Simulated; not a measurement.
# Ge4As: what a guessed cell relaxes into, part 2 of 3

Where does this trial cell of Ge4As go when cell and atoms are let free?

DFT PBE, scalar-relativistic, plane waves, PAW.

**3. Rough relaxation on the coarse mesh**

input.yaml: that of step 2 with these lines changed.

```diff
@@ -24 +24,6 @@
   eigenvalues: true
+relax:
+  adjacent_minimum: "off"
+  f_tol: 0.04
+  max_steps: 70
+  cell: { stress_tol: 0.4 }
```

Command:

```sh
dft run input.yaml --threads 1 --pin off --max-ram 2560MiB --backend cpu --events-out ev --progress --plain --runs-dir out
```

Output:

```text
Warning: RAYON_NUM_THREADS=1 ignored (pool sized by the plan → 1); use --threads N
Engine: dft, x86_64-unknown-linux-gnu
Pseudopotentials: kind: paw
Pseudopotential: Ge, paw, valence charge 14, recommended cutoff 420 eV (normal), Ge.paw
Pseudopotential: As, paw, valence charge 15, recommended cutoff 420 eV (normal), As.paw
Functional definition: PBE
  parameter kappa = 0.804
  parameter beta = 0.06672455060314922
  exchange = pbe_x(kappa = kappa, mu = beta*pi^2/3)
  correlation = pbe_c(beta = beta)
Crystal: 5 atoms, lattice volume = 94.293 Å³
Basis set: ecut = 420 eV, 1839 PW (Γ), exchange–correlation on 64×64×64 points (8 copies of the dense FFT grid, shifted against one another)
Bands: 43, of which v1, the nominal top of the filled ones, is band 36 counted from 1 (35 counted from 0)
Symmetry: 48 space group operations
Space group: Pm-3m (ITA 221), of the structure as read, at distance tolerance 4.6e-5 Å
k-points: 10 of 64
Non-local potential: Ge, projectors of the file, l = 0: 2, l = 1: 2, l = 2: 3, l = 3: 1
Non-local potential: As, projectors of the file, l = 0: 2, l = 1: 2, l = 2: 3, l = 3: 1
PAW form: soft (Blöchl's): semilocal exchange-correlation on the pseudo side does not see the compensation charge
PAW one-centre angular grid: Ge, 590 points (default); XC on 64 Gauss nodes
PAW one-centre angular grid: As, 590 points (default); XC on 64 Gauss nodes
Initial density: superposition of atomic densities (neutral atoms: chi_scale 0, normalization atom), corrected by the library's trained network
Initial wavefunctions: pseudopotential atomic-orbital guess
Functional: x = pbe(κ = 0.804, μ = 0.2195149727645171), c = pbe(β = 0.06672455060314922)
SCF iter   1: F=—  HF=-22031.152019 eV  |F-HF|=—  |Δ(HF+E_count)|=         —  Δρ=6.61e-3  dr2=1.60e-1  ethr=1.77e-3  ⟨swp⟩=5.9  Hψ=1716  notcnv=0  defer=1
preconditioner: auto → Resta (q_TF=auto, 2.602 Å⁻¹)  ε∞=2.9  [insulator: Δε(μ)=0.228 eV  Ē_g=21.528 eV  σ=0.100 eV  W_gap=0.87  n_scr=26 (ndim 8)  ℏωp=29.9 eV  f_vac=0.000  D(μ)=1.28/eV (n_scr^D=6)  ε∞_Penn≈2.9]
SCF iter   2: F=—  HF=-22031.111443 eV  |F-HF|=—  |Δ(HF+E_count)|=   4.06e-2  Δρ=1.96e-3  dr2=7.38e-3  ethr=2.26e-4  ⟨swp⟩=2.0  Hψ=597  notcnv=0  defer=20
SCF iter   3: F=—  HF=-22031.108324 eV  |F-HF|=—  |Δ(HF+E_count)|=   3.12e-3  Δρ=9.16e-4  dr2=1.13e-3  ethr=1.04e-5  ⟨swp⟩=2.0  Hψ=756  notcnv=0  defer=20
SCF iter   4: F=—  HF=-22031.108031 eV  |F-HF|=—  |Δ(HF+E_count)|=   2.93e-4  Δρ=3.61e-4  dr2=1.72e-4  ethr=1.59e-6  ⟨swp⟩=2.0  Hψ=503  notcnv=0  defer=20
SCF iter   5: F=—  HF=-22031.108001 eV  |F-HF|=—  |Δ(HF+E_count)|=   2.95e-5  Δρ=5.64e-5  dr2=2.26e-6  ethr=2.43e-7  ⟨swp⟩=2.0  Hψ=707  notcnv=0  defer=20
SCF iter   6: F=—  HF=-22031.108189 eV  |F-HF|=—  |Δ(HF+E_count)|=   1.88e-4  Δρ=2.22e-5  dr2=3.23e-7  ethr=3.19e-9  ⟨swp⟩=2.0  Hψ=759  notcnv=0  defer=20
SCF iter   7: F=-22031.108189 eV  HF=-22031.108189 eV  |F-HF|=2.52e-9  |Δ(HF+E_count)|=   1.18e-7  Δρ=3.83e-6  dr2=1.40e-8  ethr=1.41e-10  ⟨swp⟩=9.2  Hψ=1837  notcnv=0
SCF 1 converged in 7 iterations: F = -22031.108189 eV  dr2 = 1.40e-8
relax step   1: F+E_penalty+E_count = -22031.10818884 eV  Δ(F+E_penalty+E_count) = +0.000e0 eV  max|allowed force component| = 3.500e-29 eV/Å  Δτ_max = 0.0000 Å  P = +21.719 GPa  Ω = 94.293 Å³  (7 SCF iters, dr2 threshold 1.00e-7 eV, accepted)
Crystal: 5 atoms, lattice volume = 108.767 Å³
Basis set: ecut = 420 eV, 2103 PW (Γ), exchange–correlation on 64×64×64 points (8 copies of the dense FFT grid, shifted against one another)
Initial density: handed on by an earlier stage of this run
Initial wavefunctions: those handed on with the density
iter 1 solved again at ethr=3.31e-4 eV; its pass at ethr=3.10e-3 eV (dr2=2.35e-1 eV) is discarded
SCF iter   1: F=—  HF=-22032.354259 eV  |F-HF|=—  |Δ(HF+E_count)|=         —  Δρ=7.63e-3  dr2=2.35e-1  ethr=3.31e-4  ⟨swp⟩=1.3  Hψ=1946  notcnv=0
preconditioner: auto → Resta (q_TF=auto, 2.541 Å⁻¹)  ε∞=2.8  [insulator: Δε(μ)=0.150 eV  Ē_g=20.785 eV  σ=0.100 eV  W_gap=0.62  n_scr=26 (ndim 8)  ℏωp=27.8 eV  f_vac=0.000  D(μ)=2.50/eV (n_scr^D=18)  ε∞_Penn≈2.8]
SCF iter   2: F=—  HF=-22032.314527 eV  |F-HF|=—  |Δ(HF+E_count)|=   3.97e-2  Δρ=4.03e-3  dr2=5.77e-2  ethr=3.31e-4  ⟨swp⟩=1.9  Hψ=478  notcnv=0
SCF iter   3: F=—  HF=-22032.304084 eV  |F-HF|=—  |Δ(HF+E_count)|=   1.04e-2  Δρ=1.18e-3  dr2=1.54e-3  ethr=8.13e-5  ⟨swp⟩=2.0  Hψ=777  notcnv=0
SCF iter   4: F=—  HF=-22032.301578 eV  |F-HF|=—  |Δ(HF+E_count)|=   2.51e-3  Δρ=4.73e-4  dr2=1.27e-4  ethr=2.16e-6  ⟨swp⟩=2.0  Hψ=819  notcnv=0
SCF iter   5: F=—  HF=-22032.301799 eV  |F-HF|=—  |Δ(HF+E_count)|=   2.20e-4  Δρ=1.34e-4  dr2=1.25e-5  ethr=1.79e-7  ⟨swp⟩=3.0  Hψ=819  notcnv=0
SCF iter   6: F=—  HF=-22032.301719 eV  |F-HF|=—  |Δ(HF+E_count)|=   7.93e-5  Δρ=7.09e-5  dr2=2.84e-6  ethr=1.76e-8  ⟨swp⟩=3.0  Hψ=817  notcnv=0
SCF iter   7: F=—  HF=-22032.301700 eV  |F-HF|=—  |Δ(HF+E_count)|=   1.91e-5  Δρ=1.63e-5  dr2=1.90e-7  ethr=7.04e-10  ⟨swp⟩=6.2  Hψ=2038  notcnv=0
SCF iter   8: F=-22032.301699 eV  HF=-22032.301699 eV  |F-HF|=6.34e-9  |Δ(HF+E_count)|=   1.03e-6  Δρ=1.65e-6  dr2=4.02e-9  ethr=2.67e-10  ⟨swp⟩=5.1  Hψ=1759  notcnv=0
SCF 2 converged in 8 iterations: F = -22032.301699 eV  dr2 = 4.02e-9
relax step   2: F+E_penalty+E_count = -22032.30169918 eV  Δ(F+E_penalty+E_count) = -1.194e0 eV  max|allowed force component| = 7.691e-30 eV/Å  Δτ_max = 0.0000 Å  P = +6.540 GPa  Ω = 108.767 Å³  energy of the carried Pulay correction = -3.495e-3 eV  (8 SCF iters, dr2 threshold 5.00e-7 eV, accepted)
Crystal: 5 atoms, lattice volume = 116.452 Å³
Basis set: ecut = 420 eV, 2301 PW (Γ), exchange–correlation on 64×64×64 points (8 copies of the dense FFT grid, shifted against one another)
iter 1 solved again at ethr=7.38e-5 eV; its pass at ethr=3.10e-3 eV (dr2=5.24e-2 eV) is discarded
SCF iter   1: F=—  HF=-22032.502994 eV  |F-HF|=—  |Δ(HF+E_count)|=         —  Δρ=3.40e-3  dr2=5.25e-2  ethr=7.38e-5  ⟨swp⟩=2.0  Hψ=1984  notcnv=0
preconditioner: auto → Resta (q_TF=auto, 2.512 Å⁻¹)  ε∞=2.7  [insulator: Δε(μ)=0.126 eV  Ē_g=20.604 eV  σ=0.100 eV  W_gap=0.58  n_scr=26 (ndim 8)  ℏωp=26.9 eV  f_vac=0.000  D(μ)=2.70/eV (n_scr^D=18)  ε∞_Penn≈2.7]
SCF iter   2: F=—  HF=-22032.494463 eV  |F-HF|=—  |Δ(HF+E_count)|=   8.53e-3  Δρ=1.78e-3  dr2=1.27e-2  ethr=7.38e-5  ⟨swp⟩=1.2  Hψ=432  notcnv=0
SCF iter   3: F=—  HF=-22032.492066 eV  |F-HF|=—  |Δ(HF+E_count)|=   2.40e-3  Δρ=4.64e-4  dr2=1.59e-4  ethr=1.79e-5  ⟨swp⟩=2.0  Hψ=560  notcnv=0
SCF iter   4: F=—  HF=-22032.491939 eV  |F-HF|=—  |Δ(HF+E_count)|=   1.27e-4  Δρ=1.70e-4  dr2=2.34e-5  ethr=2.23e-7  ⟨swp⟩=2.0  Hψ=783  notcnv=0
SCF iter   5: F=—  HF=-22032.491961 eV  |F-HF|=—  |Δ(HF+E_count)|=   2.22e-5  Δρ=4.28e-5  dr2=1.56e-6  ethr=3.29e-8  ⟨swp⟩=2.0  Hψ=784  notcnv=0
SCF iter   6: F=-22032.491959 eV  HF=-22032.491959 eV  |F-HF|=6.33e-8  |Δ(HF+E_count)|=   1.51e-6  Δρ=1.69e-5  dr2=2.40e-7  ethr=7.04e-10  ⟨swp⟩=7.1  Hψ=2028  notcnv=0
SCF 3 converged in 6 iterations: F = -22032.491959 eV  dr2 = 2.40e-7
relax step   3: F+E_penalty+E_count = -22032.49195930 eV  Δ(F+E_penalty+E_count) = -1.903e-1 eV  max|allowed force component| = 1.714e-29 eV/Å  Δτ_max = 0.0000 Å  P = +1.723 GPa  Ω = 116.452 Å³  energy of the carried Pulay correction = -5.157e-3 eV  (6 SCF iters, dr2 threshold 5.00e-7 eV, accepted)
Crystal: 5 atoms, lattice volume = 119.470 Å³
Basis set: ecut = 420 eV, 2325 PW (Γ), exchange–correlation on 64×64×64 points (8 copies of the dense FFT grid, shifted against one another)
iter 1 solved again at ethr=1.07e-5 eV; its pass at ethr=3.10e-3 eV (dr2=7.59e-3 eV) is discarded
SCF iter   1: F=—  HF=-22032.510897 eV  |F-HF|=—  |Δ(HF+E_count)|=         —  Δρ=1.26e-3  dr2=7.70e-3  ethr=1.07e-5  ⟨swp⟩=1.9  Hψ=1894  notcnv=0
preconditioner: auto → Resta (q_TF=auto, 2.502 Å⁻¹)  ε∞=2.7  [insulator: Δε(μ)=0.133 eV  Ē_g=20.554 eV  σ=0.100 eV  W_gap=0.61  n_scr=26 (ndim 8)  ℏωp=26.5 eV  f_vac=0.000  D(μ)=2.75/eV (n_scr^D=18)  ε∞_Penn≈2.7]
SCF iter   2: F=—  HF=-22032.509674 eV  |F-HF|=—  |Δ(HF+E_count)|=   1.22e-3  Δρ=6.61e-4  dr2=1.86e-3  ethr=1.07e-5  ⟨swp⟩=1.2  Hψ=432  notcnv=0
SCF iter   3: F=—  HF=-22032.509361 eV  |F-HF|=—  |Δ(HF+E_count)|=   3.13e-4  Δρ=1.89e-4  dr2=2.67e-5  ethr=2.62e-6  ⟨swp⟩=2.0  Hψ=771  notcnv=0
SCF iter   4: F=—  HF=-22032.509345 eV  |F-HF|=—  |Δ(HF+E_count)|=   1.57e-5  Δρ=7.39e-5  dr2=4.55e-6  ethr=3.76e-8  ⟨swp⟩=2.0  Hψ=784  notcnv=0
SCF iter   5: F=—  HF=-22032.509349 eV  |F-HF|=—  |Δ(HF+E_count)|=   4.36e-6  Δρ=1.97e-5  dr2=5.90e-7  ethr=6.41e-9  ⟨swp⟩=2.0  Hψ=784  notcnv=0
SCF iter   6: F=-22032.509348 eV  HF=-22032.509349 eV  |F-HF|=2.24e-7  |Δ(HF+E_count)|=   7.44e-7  Δρ=1.02e-5  dr2=1.22e-7  ethr=7.04e-10  ⟨swp⟩=5.6  Hψ=1820  notcnv=0
SCF 4 converged in 6 iterations: F = -22032.509348 eV  dr2 = 1.22e-7
relax step   4: F+E_penalty+E_count = -22032.50934837 eV  Δ(F+E_penalty+E_count) = -1.739e-2 eV  max|allowed force component| = 1.856e-29 eV/Å  Δτ_max = 0.0000 Å  P = +0.220 GPa  Ω = 119.470 Å³  energy of the carried Pulay correction = -5.778e-3 eV  (6 SCF iters, dr2 threshold 5.00e-7 eV, accepted)
Basis set: ecut = 420 eV, 2325 PW (Γ), exchange–correlation on 72×72×72 points (8 copies of the dense FFT grid, shifted against one another)
Initial wavefunctions: pseudopotential atomic-orbital guess (no wavefunctions were taken with the density)
iter 1 solved again at ethr=1.43e-6 eV; its pass at ethr=3.10e-3 eV (dr2=1.02e-3 eV) is discarded
SCF iter   1: F=—  HF=-22032.379138 eV  |F-HF|=—  |Δ(HF+E_count)|=         —  Δρ=4.32e-3  dr2=8.29e-4  ethr=1.43e-6  ⟨swp⟩=2.2  Hψ=2352  notcnv=0
preconditioner: auto → Resta (q_TF=auto, 2.502 Å⁻¹)  ε∞=2.7  [insulator: Δε(μ)=0.148 eV  Ē_g=20.577 eV  σ=0.100 eV  W_gap=0.64  n_scr=26 (ndim 8)  ℏωp=26.5 eV  f_vac=0.000  D(μ)=2.61/eV (n_scr^D=18)  ε∞_Penn≈2.7]
SCF iter   2: F=—  HF=-22032.494863 eV  |F-HF|=—  |Δ(HF+E_count)|=   1.16e-1  Δρ=2.18e-3  dr2=1.61e-4  ethr=1.17e-6  ⟨swp⟩=2.0  Hψ=735  notcnv=0
SCF iter   3: F=—  HF=-22032.525807 eV  |F-HF|=—  |Δ(HF+E_count)|=   3.09e-2  Δρ=8.69e-4  dr2=4.75e-5  ethr=2.27e-7  ⟨swp⟩=2.1  Hψ=560  notcnv=0
SCF iter   4: F=—  HF=-22032.531227 eV  |F-HF|=—  |Δ(HF+E_count)|=   5.42e-3  Δρ=1.71e-4  dr2=4.58e-6  ethr=6.70e-8  ⟨swp⟩=2.8  Hψ=802  notcnv=0
SCF iter   5: F=—  HF=-22032.531410 eV  |F-HF|=—  |Δ(HF+E_count)|=   1.82e-4  Δρ=1.91e-5  dr2=2.15e-7  ethr=6.45e-9  ⟨swp⟩=2.0  Hψ=783  notcnv=0
SCF iter   6: F=—  HF=-22032.531411 eV  |F-HF|=—  |Δ(HF+E_count)|=   1.64e-6  Δρ=4.54e-6  dr2=2.98e-8  ethr=3.03e-10  ⟨swp⟩=2.0  Hψ=734  notcnv=0
SCF iter   7: F=-22032.531411 eV  HF=-22032.531411 eV  |F-HF|=3.94e-9  |Δ(HF+E_count)|=   3.73e-9  Δρ=1.49e-6  dr2=3.09e-9  ethr=4.51e-12  ⟨swp⟩=2.9  Hψ=1642  notcnv=0
SCF 5 converged in 7 iterations: F = -22032.531411 eV  dr2 = 3.09e-9
relax step   5: F+E_penalty+E_count = -22032.53141116 eV  Δ(F+E_penalty+E_count) = -2.206e-2 eV  max|allowed force component| = 1.575e-29 eV/Å  Δτ_max = 0.0000 Å  P = +0.614 GPa  Ω = 119.470 Å³  stress off target by 6.14e-1 GPa  SCF on the basis re-selected at this cell (its energy is not comparable with the rows above)  (7 SCF iters)
basis re-selected at this cell: Δ(F+E_penalty+E_count) = -2.206e-2 eV, ΔP = +0.394 GPa vs the last step (what re-selecting the basis moved, of the pressure what is left beyond the Pulay correction that the steps carried, after the strain that the cell walked since its last selection, with what the two solves' SCF thresholds leave and, on support functions, any second-order correction that the steps lacked; it is no measure of the basis error at this ecutwfc). The dense FFT grid was sized anew with the basis: this SCF ran on 36×36×36 points, the steps before it on 32×32×32, so part of this shift can come from that change (see relax.cell in the input reference). This SCF's stress stands 6.14e-1 GPa from its target on what of the cell is left free (relax.cell.stress_tol is 4.00e-1 GPa) and its largest allowed force component is 1.58e-29 eV/Å (relax.f_tol is 4.00e-2 eV/Å): not within both, so this SCF does not close the relaxation
Crystal: 5 atoms, lattice volume = 120.824 Å³
Basis set: ecut = 420 eV, 2373 PW (Γ), exchange–correlation on 72×72×72 points (8 copies of the dense FFT grid, shifted against one another)
iter 1 solved again at ethr=2.34e-6 eV; its pass at ethr=3.10e-3 eV (dr2=1.66e-3 eV) is discarded
SCF iter   1: F=—  HF=-22032.534282 eV  |F-HF|=—  |Δ(HF+E_count)|=         —  Δρ=5.72e-4  dr2=1.61e-3  ethr=2.34e-6  ⟨swp⟩=2.1  Hψ=1839  notcnv=0
preconditioner: auto → Resta (q_TF=auto, 2.497 Å⁻¹)  ε∞=2.7  [insulator: Δε(μ)=0.123 eV  Ē_g=20.522 eV  σ=0.100 eV  W_gap=0.57  n_scr=26 (ndim 8)  ℏωp=26.4 eV  f_vac=0.000  D(μ)=2.77/eV (n_scr^D=18)  ε∞_Penn≈2.7]
SCF iter   2: F=—  HF=-22032.534038 eV  |F-HF|=—  |Δ(HF+E_count)|=   2.44e-4  Δρ=2.91e-4  dr2=3.74e-4  ethr=2.27e-6  ⟨swp⟩=1.1  Hψ=431  notcnv=0
SCF iter   3: F=—  HF=-22032.534010 eV  |F-HF|=—  |Δ(HF+E_count)|=   2.83e-5  Δρ=6.39e-5  dr2=3.96e-6  ethr=5.27e-7  ⟨swp⟩=1.8  Hψ=453  notcnv=0
SCF iter   4: F=—  HF=-22032.534007 eV  |F-HF|=—  |Δ(HF+E_count)|=   2.36e-6  Δρ=2.54e-5  dr2=6.35e-7  ethr=5.57e-9  ⟨swp⟩=2.0  Hψ=784  notcnv=0
iter 5 did not close the SCF: its close was put off for the readings that it lacked (scf_convergence_deferred on its scf_iter line)
SCF iter   5: F=-22032.534008 eV  HF=-22032.534008 eV  |F-HF|=1.59e-8  |Δ(HF+E_count)|=   6.70e-7  Δρ=4.50e-6  dr2=2.87e-8  ethr=8.94e-10  ⟨swp⟩=2.0  Hψ=546  notcnv=0
SCF iter   6: F=-22032.534008 eV  HF=-22032.534008 eV  |F-HF|=1.85e-9  |Δ(HF+E_count)|=   2.64e-8  Δρ=1.03e-6  dr2=1.15e-9  ethr=4.04e-11  ⟨swp⟩=1.0  Hψ=1204  notcnv=0
SCF 6 converged in 6 iterations: F = -22032.534008 eV  dr2 = 1.15e-9
relax step   6: F+E_penalty+E_count = -22032.53400811 eV  Δ(F+E_penalty+E_count) = -2.597e-3 eV  max|allowed force component| = 2.047e-29 eV/Å  Δτ_max = 0.0000 Å  P = +0.063 GPa  Ω = 120.824 Å³  energy of the carried Pulay correction = -2.389e-4 eV  (6 SCF iters, dr2 threshold 5.00e-7 eV, accepted)
iter 1 solved again at ethr=6.67e-8 eV; its pass at ethr=3.10e-3 eV (dr2=4.74e-5 eV) is discarded
SCF iter   1: F=—  HF=-22032.530952 eV  |F-HF|=—  |Δ(HF+E_count)|=         —  Δρ=5.05e-4  dr2=6.66e-6  ethr=6.67e-8  ⟨swp⟩=2.6  Hψ=2451  notcnv=0
preconditioner: auto → Resta (q_TF=auto, 2.497 Å⁻¹)  ε∞=2.7  [insulator: Δε(μ)=0.135 eV  Ē_g=20.528 eV  σ=0.100 eV  W_gap=0.60  n_scr=26 (ndim 8)  ℏωp=26.4 eV  f_vac=0.000  D(μ)=2.69/eV (n_scr^D=18)  ε∞_Penn≈2.7]
SCF iter   2: F=—  HF=-22032.533435 eV  |F-HF|=—  |Δ(HF+E_count)|=   2.48e-3  Δρ=2.55e-4  dr2=1.63e-6  ethr=9.39e-9  ⟨swp⟩=2.0  Hψ=525  notcnv=0
SCF iter   3: F=—  HF=-22032.534238 eV  |F-HF|=—  |Δ(HF+E_count)|=   8.03e-4  Δρ=1.20e-5  dr2=7.90e-9  ethr=2.30e-9  ⟨swp⟩=2.0  Hψ=500  notcnv=0
SCF iter   4: F=—  HF=-22032.534240 eV  |F-HF|=—  |Δ(HF+E_count)|=   1.71e-6  Δρ=1.31e-6  dr2=1.51e-9  ethr=1.11e-11  ⟨swp⟩=2.0  Hψ=784  notcnv=0
iter 5 did not close the SCF: its close was put off for the readings that it lacked (scf_convergence_deferred on its scf_iter line)
SCF iter   5: F=-22032.534240 eV  HF=-22032.534240 eV  |F-HF|=4.37e-11  |Δ(HF+E_count)|=   1.42e-9  Δρ=4.18e-7  dr2=2.54e-10  ethr=2.12e-12  ⟨swp⟩=2.0  Hψ=775  notcnv=0
SCF iter   6: F=-22032.534240 eV  HF=-22032.534240 eV  |F-HF|=0.00e0  |Δ(HF+E_count)|=  1.24e-10  Δρ=7.45e-8  dr2=8.70e-12  ethr=1.00e-12  ⟨swp⟩=1.6  Hψ=1292  notcnv=0
SCF 7 converged in 6 iterations: F = -22032.534240 eV  dr2 = 8.70e-12
relax step   7: F+E_penalty+E_count = -22032.53424006 eV  Δ(F+E_penalty+E_count) = -2.320e-4 eV  max|allowed force component| = 6.469e-30 eV/Å  Δτ_max = 0.0000 Å  P = +0.059 GPa  Ω = 120.824 Å³  stress off target by 5.90e-2 GPa  SCF on the basis re-selected at this cell (its energy is not comparable with the rows above)  (6 SCF iters)
basis re-selected at this cell: Δ(F+E_penalty+E_count) = -2.320e-4 eV, ΔP = -0.004 GPa vs the last step (what re-selecting the basis moved, of the pressure what is left beyond the Pulay correction that the steps carried, after the strain that the cell walked since its last selection, with what the two solves' SCF thresholds leave and, on support functions, any second-order correction that the steps lacked; it is no measure of the basis error at this ecutwfc). This SCF's stress stands 5.90e-2 GPa from its target on what of the cell is left free (relax.cell.stress_tol is 4.00e-1 GPa) and its largest allowed force component is 6.47e-30 eV/Å (relax.f_tol is 4.00e-2 eV/Å): within both
SCF converged after 6 iterations
Free energy (F): -22032.534240 eV
Harris-Foulkes:  -22032.534240 eV  (|F-HF|=0.00e0)
Internal energy: -22032.520813 eV  (E = F + TS)
E sigma→0 (E₀):  -22032.527527 eV
Entropy (-TS):   -0.013427 eV (-2.685 meV/atom)
Fermi energy:    7.771014 eV
--- Per-component energies (eV) ---
  E_band       = -902.320464
  E_kinetic    = 538.167335
  E_local      = -11679.134726  (includes V_loc(G=0)·N_el)
  E_nonlocal   = 990.332208
  E_hartree    = 5286.080283
  E_xc         = -377.986890
  E_vxc        = -332.255789  (∫ρ·V_xc dr)
  E_paw        = -9899.205850  (= ΣΔE_a)
  E_vpaw       = -991.591355  (= ΣTr[D̂ρ^β])
  E_aug_tail   = 0.001274  (compensation charges beyond the density's cutoff)
  E_ewald      = -6890.774447
  E_smearing   = -0.013427  (= −TS)
  E_closure    = 0.000000  (closes the sum)
  Σ components = -22032.534240   (vs F -22032.534240, Δ=0.00e0)
--- Forces (eV/Å), atoms counted from 1 ---
  atom   1  Ge     0.00000000     0.00000000    -0.00000000
  atom   2  Ge     0.00000000     0.00000000     0.00000000
  atom   3  Ge    -0.00000000    -0.00000000    -0.00000000
  atom   4  Ge    -0.00000000    -0.00000000    -0.00000000
  atom   5  As     0.00000000    -0.00000000     0.00000000
  max |Σ_I F_I| component: 1.13e-29 eV/Å
--- Stress (GPa, compression-positive) ---
        0.058982       0.000000       0.000000
        0.000000       0.058982       0.000000
        0.000000       0.000000       0.058982
  P = ⅓ Tr σ = 0.0590 GPa (0.590 kbar)
--- Band table (eV; the first three rows and the last of 10) ---
  k-point 0: bands = ["-27.8405", "-27.8405", "-27.8405", "-27.8404", "-27.8404", "-17.1893", "-17.1893", "-17.0955", "-17.0955", "-17.0950", "-17.0950", "-17.0950", "-17.0813", "-17.0813", "-17.0813", "-17.0798", "-17.0770", "-17.0187", "-17.0187", "-17.0187", "-16.6582", "-16.6582", "-16.6582", "-16.5868", "-16.5868", "-4.6947", "-1.6418", "0.9524", "0.9524", "2.9996", "2.9996", "2.9996", "5.1009", "7.0228", "7.0228", "7.0228", "9.2985", "9.2985", "9.2985", "11.6482", "11.6482", "11.6482", "12.8436"]
  k-point 1: bands = ["-27.8405", "-27.8405", "-27.8405", "-27.8404", "-27.8404", "-17.1891", "-17.1543", "-17.0952", "-17.0935", "-17.0930", "-17.0911", "-17.0911", "-17.0832", "-17.0817", "-17.0723", "-17.0723", "-17.0691", "-17.0241", "-17.0241", "-17.0187", "-16.6666", "-16.6666", "-16.6583", "-16.6297", "-16.5869", "-4.4132", "-1.9397", "-0.0447", "1.0082", "3.2287", "3.2287", "3.5234", "5.6698", "6.6203", "6.6203", "8.3444", "8.4921", "8.9775", "8.9775", "10.4711", "10.8672", "10.8672", "13.1528"]
  k-point 2: bands = ["-27.8405", "-27.8405", "-27.8405", "-27.8404", "-27.8404", "-17.1889", "-17.1240", "-17.0949", "-17.0904", "-17.0897", "-17.0897", "-17.0886", "-17.0875", "-17.0848", "-17.0543", "-17.0543", "-17.0473", "-17.0358", "-17.0358", "-17.0187", "-16.6818", "-16.6754", "-16.6754", "-16.6584", "-16.5870", "-3.9460", "-2.5975", "-0.3608", "1.0667", "3.1206", "3.5340", "3.5340", "6.0376", "6.0376", "7.8036", "7.9334", "8.3971", "9.4085", "9.4085", "9.8103", "9.8103", "11.4902", "11.5108"]
  k-point 9: bands = ["-27.8405", "-27.8405", "-27.8405", "-27.8403", "-27.8403", "-17.0955", "-17.0917", "-17.0917", "-17.0917", "-17.0855", "-17.0855", "-17.0549", "-17.0549", "-17.0549", "-17.0324", "-17.0324", "-17.0324", "-17.0298", "-17.0298", "-17.0298", "-16.7430", "-16.7430", "-16.6964", "-16.6964", "-16.6964", "-2.4078", "-1.8788", "-0.8616", "-0.8616", "-0.8616", "4.0652", "4.0652", "4.0652", "9.9524", "9.9524", "10.3458", "10.3458", "10.3458", "11.1623", "11.1623", "11.1623", "11.7043", "11.7043"]
--- Relaxed structure (5 steps of the walk, 5 accepted, 2 SCFs on fresh bases) ---
  F+E_penalty+E_count = -22032.53424006 eV   max|allowed force component| = 6.469e-30 eV/Å   (the final SCF, on the basis selected at the relaxed cell)
  cell:  # Å, volume = 120.8241 Å³
    - [4.94369019245877, 1.364200377274292e-34, -5.135813185032629e-34]
    - [-8.907425992790964e-34, 4.94369019245877, 6.419766481290786e-35]
    - [5.135813185032629e-34, 0.0, 4.94369019245877]
  atoms:
    - { symbol: Ge, position: [0.5, 0.5, 0.5] }
    - { symbol: Ge, position: [-1.921745261903871e-35, 0.5, 0.5] }
    - { symbol: Ge, position: [0.5, 6.699662380971697e-36, 0.5] }
    - { symbol: Ge, position: [0.5, 0.5, 6.170741666761829e-37] }
    - { symbol: As, position: [9.053359559605595e-35, -2.4264237767963706e-35, -3.129447559535143e-36] }
```

It took 25 s on 1 thread of Intel Xeon Platinum 8259CL at 2.50GHz (Skylake/Cascade Lake), shared host; peak memory 0.47 GiB.

Step by step:

| step | energy from step 1 (eV/cell) | largest force component (eV/Å) | pressure (GPa) | volume (Å³) |
| --- | --- | --- | --- | --- |
| 1 | 0.0000 | 0.0000 | 21.72 | 94.29 |
| 2 | -1.1935 | 0.0000 | 6.54 | 108.77 |
| 3 | -1.3838 | 0.0000 | 1.72 | 116.45 |
| 4 | -1.4012 | 0.0000 | 0.22 | 119.47 |
| 5 | -1.4232 | 0.0000 | 0.61 | 119.47 |
| 6 | -1.4258 | 0.0000 | 0.06 | 120.82 |
| 7 | -1.4261 | 0.0000 | 0.06 | 120.82 |

Step 1 is the start. Steps 5, 7 each repeat the geometry before them on a plane-wave basis chosen anew, so the energy can jump there without any move.

|  | before | after | change |
| --- | --- | --- | --- |
| a (Å) | 4.552 | 4.944 | +8.6 % |
| b (Å) | 4.552 | 4.944 | +8.6 % |
| c (Å) | 4.552 | 4.944 | +8.6 % |
| volume (Å³/atom) | 18.86 | 24.16 | +28.1 % |
| shortest distance (Å) | 2.276 | 2.472 | +8.6 % |
| space group (0.01 Å) | Pm-3m | Pm-3m | same |

The run keeps the 48 symmetry operations of the start, so it could not have lowered the symmetry.

(Part 2 of 3 ends here.)
